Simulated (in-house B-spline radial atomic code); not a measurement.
# Sm⁵²⁺: excited configurations

How much energy does it take to promote electrons of Sm⁵²⁺ to other shells? Each configuration is solved by itself and compared with the reference.

The numbers are computed with in-house B-spline radial atomic code version 1 (Dirac-Hartree-Fock, average of configuration, Fermi nucleus, basis-set limit), except any that are marked as measured or tabulated.

### Step 1. Starting point

| Property | Result |
| --- | --- |
| element | samarium (Z = 62) |
| charge | +52 |
| electrons | 10 |
| configuration | [He] 2s2 2p6 |
| Hamiltonian | Dirac-Coulomb |
| nucleus | Fermi, rms radius 5.082 fm |

Outer shells as boxes (Hund's rule):

[He] 2s2 2p6
```
[He] core
2s [↑↓]
2p [↑↓][↑↓][↑↓]
```

Settings of the run:

```ini
Z = 62
electrons = 10.0
configuration = [He] 2s2 2p6
hamiltonian = dirac
method = hf
spin_polarised = False
nucleus = fermi
rms_radius = 5.0819
mass_number = 152
atomic_mass = 151.919738646
speed_of_light = 137.035999084
```

This reference run was done before. Its total energy is -7508.310014 hartree, and its levels are (the highest eight at most):

```
orbital  occupation  energy (eV)  <r> (bohr)
  1s1/2           2     -51080.2     0.02272
  2s1/2           2     -11509.5     0.09460
  2p1/2           2     -11140.0     0.07916
  2p3/2           4     -10510.7     0.08538
```

### Step 2. [He] 2s2 2p5 3s1

Settings: those of step 1 with these lines changed.

```diff
@@ -2,3 +2,3 @@
 electrons = 10.0
-configuration = [He] 2s2 2p6
+configuration = [He] 2s2 2p5 3s1
 hamiltonian = dirac
```

Results of the run (chosen fields of its result record, rounded):

```text
{
  "status": "converged",
  "scf [iteration, energy, orbital gradient]": [
    [1, -7271.49223246, 5.87],
    [2, -7290.78922978, 0.266],
    [3, -7290.80689846, 0.128],
    [4, -7290.81101617, 0.0622],
    [5, -7290.81226525, 0.00196],
    [6, -7290.81226677, 4.18e-06],
    [7, -7290.81226677, 2.81e-08]
  ],
  "energy [hartree]": {"total": -7290.81226677, "kinetic": 8064.83351734, "nuclear": -15849.2982858, "coulomb": 589.216098283, "exact_exchange": -95.5635965703},
  "breit [hartree]": {"gaunt": 7.387793, "retardation": -0.6194531, "frequency_dependence": -0.09221029},
  "qed [hartree]": {"self_energy": 7.071538, "uehling": -1.120495, "wichmann_kroll": 0.03355094},
  "recoil [hartree]": 0.02087738,
  "total_with_corrections [hartree]": -7278.1306663,
  "orbitals [hartree, bohr; first row names the columns]": [
    ["name", "occ", "eps", "<r>"],
    ["1s1/2", 2.0, -1885.2715, 0.022702],
    ["2s1/2", 2.0, -427.10798, 0.09418],
    ["2p1/2", 1.6667, -414.79077, 0.078679],
    ["2p3/2", 3.3333, -391.41883, 0.08484],
    ["3s1/2", 1.0, -176.35345, 0.22522]
  ],
  "sum_r [bohr^k]": {"-1": 255.6438, "1": 0.8729193, "2": 0.1219167},
  "energy_minus_base [hartree]": 217.497747,
  "energy_minus_base_with_corrections [hartree]": 217.090975
}
```

It took 0.29 s on 1 thread, shared host.

energy_minus_base is the energy less that of the reference run.

### Step 3. [He] 2s2 2p5 3d1

Settings: those of step 2 with these lines changed.

```diff
@@ -2,3 +2,3 @@
 electrons = 10.0
-configuration = [He] 2s2 2p5 3s1
+configuration = [He] 2s2 2p5 3d1
 hamiltonian = dirac
```

Results of the run:

```text
{
  "status": "converged",
  "scf [iteration, energy, orbital gradient]": [
    [1, -7255.06788757, 5.89],
    [2, -7274.41855766, 0.189],
    [3, -7274.43557045, 0.0915],
    [4, -7274.43953337, 0.0442],
    [5, -7274.44073553, 0.00156],
    [6, -7274.44073699, 3.49e-06],
    [7, -7274.44073699, 3.16e-08]
  ],
  "energy [hartree]": {"total": -7274.44073699, "kinetic": 8030.68335144, "nuclear": -15804.0617789, "coulomb": 594.364143469, "exact_exchange": -95.4264530308},
  "breit [hartree]": {"gaunt": 7.331276, "retardation": -0.6208777, "frequency_dependence": -0.09347536},
  "qed [hartree]": {"self_energy": 6.95649, "uehling": -1.103622, "wichmann_kroll": 0.03305463},
  "recoil [hartree]": 0.02048262,
  "total_with_corrections [hartree]": -7261.91740963,
  "orbitals [hartree, bohr; first row names the columns]": [
    ["name", "occ", "eps", "<r>"],
    ["1s1/2", 2.0, -1885.0229, 0.0227],
    ["2s1/2", 2.0, -426.30045, 0.094229],
    ["2p1/2", 1.6667, -414.16375, 0.078698],
    ["2p3/2", 3.3333, -390.77975, 0.084868],
    ["3d3/2", 0.4, -160.88708, 0.18898],
    ["3d5/2", 0.6, -159.38243, 0.19178]
  ],
  "sum_r [bohr^k]": {"-1": 254.914, "1": 0.8385733, "2": 0.1059058},
  "energy_minus_base [hartree]": 233.869277,
  "energy_minus_base_with_corrections [hartree]": 233.304231
}
```

Run time: 0.43 s. Hardware: 1 thread, shared host.

### Step 4. Run with [He] 2s1 2p6 6p1

Settings: those of step 3 with these lines changed.

```diff
@@ -2,3 +2,3 @@
 electrons = 10.0
-configuration = [He] 2s2 2p5 3d1
+configuration = [He] 2s1 2p6 6p1
 hamiltonian = dirac
```

Results of the run:

```text
{
  "status": "converged",
  "scf [iteration, energy, orbital gradient]": [
    [1, -7105.15506702, 7.34],
    [2, -7125.91388822, 0.298],
    [3, -7125.93543322, 0.144],
    [4, -7125.94043675, 0.0692],
    [5, -7125.94194676, 0.00254],
    [6, -7125.94194881, 4.18e-06],
    [7, -7125.94194881, 2.41e-08]
  ],
  "energy [hartree]": {"total": -7125.94194881, "kinetic": 7841.86716842, "nuclear": -15436.8842394, "coulomb": 562.49064938, "exact_exchange": -93.4155271986},
  "breit [hartree]": {"gaunt": 7.479813, "retardation": -0.6670878, "frequency_dependence": -0.1169438},
  "qed [hartree]": {"self_energy": 6.569518, "uehling": -1.041771, "wichmann_kroll": 0.03124256},
  "recoil [hartree]": 0.01924376,
  "total_with_corrections [hartree]": -7113.66793425,
  "orbitals [hartree, bohr; first row names the columns]": [
    ["name", "occ", "eps", "<r>"],
    ["1s1/2", 2.0, -1888.06, 0.022715],
    ["2s1/2", 1.0, -430.98329, 0.09413],
    ["2p1/2", 2.0, -417.16743, 0.078691],
    ["2p3/2", 4.0, -393.72933, 0.084869],
    ["6p1/2", 0.33333, -41.002595, 0.94995],
    ["6p3/2", 0.66667, -40.265788, 0.96774]
  ],
  "sum_r [bohr^k]": {"-1": 248.9912, "1": 1.598233, "2": 1.100236},
  "energy_minus_base [hartree]": 382.368065,
  "energy_minus_base_with_corrections [hartree]": 381.553707
}
```

Wall time 0.37 s (1 thread, shared host).

### Step 5. [He] 2s1 2p6 6g1

Settings: those of step 4 with these lines changed.

```diff
@@ -2,3 +2,3 @@
 electrons = 10.0
-configuration = [He] 2s1 2p6 6p1
+configuration = [He] 2s1 2p6 6g1
 hamiltonian = dirac
```

Results of the run:

```text
{
  "status": "converged",
  "scf [iteration, energy, orbital gradient]": [
    [1, -7103.70029134, 7.34],
    [2, -7124.5188568, 0.297],
    [3, -7124.53657489, 0.144],
    [4, -7124.54071691, 0.0696],
    [5, -7124.54197853, 0.0023],
    [6, -7124.54197995, 4.78e-06],
    [7, -7124.54197995, 5.14e-08]
  ],
  "energy [hartree]": {"total": -7124.54197995, "kinetic": 7839.28803617, "nuclear": -15433.2824703, "coulomb": 562.775807784, "exact_exchange": -93.3233535545},
  "breit [hartree]": {"gaunt": 7.460228, "retardation": -0.6632709, "frequency_dependence": -0.1164715},
  "qed [hartree]": {"self_energy": 6.568415, "uehling": -1.041755, "wichmann_kroll": 0.03124165},
  "recoil [hartree]": 0.01926965,
  "total_with_corrections [hartree]": -7112.28432223,
  "orbitals [hartree, bohr; first row names the columns]": [
    ["name", "occ", "eps", "<r>"],
    ["1s1/2", 2.0, -1888.0914, 0.022714],
    ["2s1/2", 1.0, -430.91073, 0.094119],
    ["2p1/2", 2.0, -417.11135, 0.078681],
    ["2p3/2", 4.0, -393.66548, 0.084858],
    ["6g7/2", 0.44444, -39.138607, 0.82616],
    ["6g9/2", 0.55556, -39.089591, 0.82761]
  ],
  "sum_r [bohr^k]": {"-1": 248.9331, "1": 1.463305, "2": 0.8317066},
  "energy_minus_base [hartree]": 383.768034,
  "energy_minus_base_with_corrections [hartree]": 382.937319
}
```

It took 0.48 s on 1 thread, shared host.

### Step 6. Configuration [He] 2s1 2p6 6s1

Settings: those of step 5 with these lines changed.

```diff
@@ -2,3 +2,3 @@
 electrons = 10.0
-configuration = [He] 2s1 2p6 6g1
+configuration = [He] 2s1 2p6 6s1
 hamiltonian = dirac
```

Results of the run:

```text
{
  "status": "converged",
  "scf [iteration, energy, orbital gradient]": [
    [1, -7106.13174416, 7.38],
    [2, -7126.91201484, 1.23],
    [3, -7126.92608934, 0.533],
    [4, -7126.92960685, 0.227],
    [5, -7126.93083386, 0.0355],
    [6, -7126.93083861, 0.00262],
    [7, -7126.93083886, 0.00248],
    [8, -7126.93083891, 0.00016],
    [9, -7126.93083891, 6.01e-05],
    [10, -7126.93083891, 7.87e-06],
    [11, -7126.93083891, 4.51e-07]
  ],
  "energy [hartree]": {"total": -7126.93083891, "kinetic": 7844.0775135, "nuclear": -15439.8712958, "coulomb": 562.276249918, "exact_exchange": -93.4133065231},
  "breit [hartree]": {"gaunt": 7.47427, "retardation": -0.6650622, "frequency_dependence": -0.1163272},
  "qed [hartree]": {"self_energy": 6.581392, "uehling": -1.043679, "wichmann_kroll": 0.03129817},
  "recoil [hartree]": 0.01927524,
  "total_with_corrections [hartree]": -7114.64967215,
  "orbitals [hartree, bohr; first row names the columns]": [
    ["name", "occ", "eps", "<r>"],
    ["1s1/2", 2.0, -1888.094, 0.022715],
    ["2s1/2", 1.0, -430.38019, 0.095087],
    ["2p1/2", 2.0, -417.1864, 0.07869],
    ["2p3/2", 4.0, -393.74713, 0.084868],
    ["6s1/2", 1.0, -42.138326, 0.95616]
  ],
  "sum_r [bohr^k]": {"-1": 249.0394, "1": 1.593534, "2": 1.086385},
  "energy_minus_base [hartree]": 381.379175,
  "energy_minus_base_with_corrections [hartree]": 380.571969
}
```

It took 0.43 s on 1 thread, shared host.

### Step 7. The excitation energies

| net move | configuration | energy above the reference (eV) | with Breit, QED, recoil (eV) | largest <r> (bohr) |
| --- | --- | --- | --- | --- |
| 2p → 3s | [He] 2s2 2p5 3s1 | 5918.42 | 5907.35 | 0.225 |
| 2p → 3d | [He] 2s2 2p5 3d1 | 6363.91 | 6348.53 | 0.192 |
| 2s → 6s | [He] 2s1 2p6 6s1 | 10377.9 | 10355.9 | 0.956 |
| 2s → 6p | [He] 2s1 2p6 6p1 | 10404.8 | 10382.6 | 0.968 |
| 2s → 6g | [He] 2s1 2p6 6g1 | 10442.9 | 10420.3 | 0.828 |

Quantum defects of the promoted electron, δ = n − ζ/√(−2ε) with ζ = 53 and ε its orbital energy in hartree:

| promotion | δ |
| --- | --- |
| 2p → 3s | 0.178 |
| 2p → 3d | 0.037 |
| 2s → 6s | 0.227 |
| 2s → 6p | 0.112 |
| 2s → 6g | 0.007 |

The lowest of them is 2p → 3s at 5918.42 eV and the highest 2s → 6g at 10442.9 eV. Of those tabulated, the defect is largest for 6s (0.23) and least for 6g (0.01); at this charge much of the defect is relativistic. Two partly filled shells share a symmetry and can mix in the average, which may lower the energy, for: 2s → 6s. These are averages over configurations, without correlation, not spectroscopic levels.
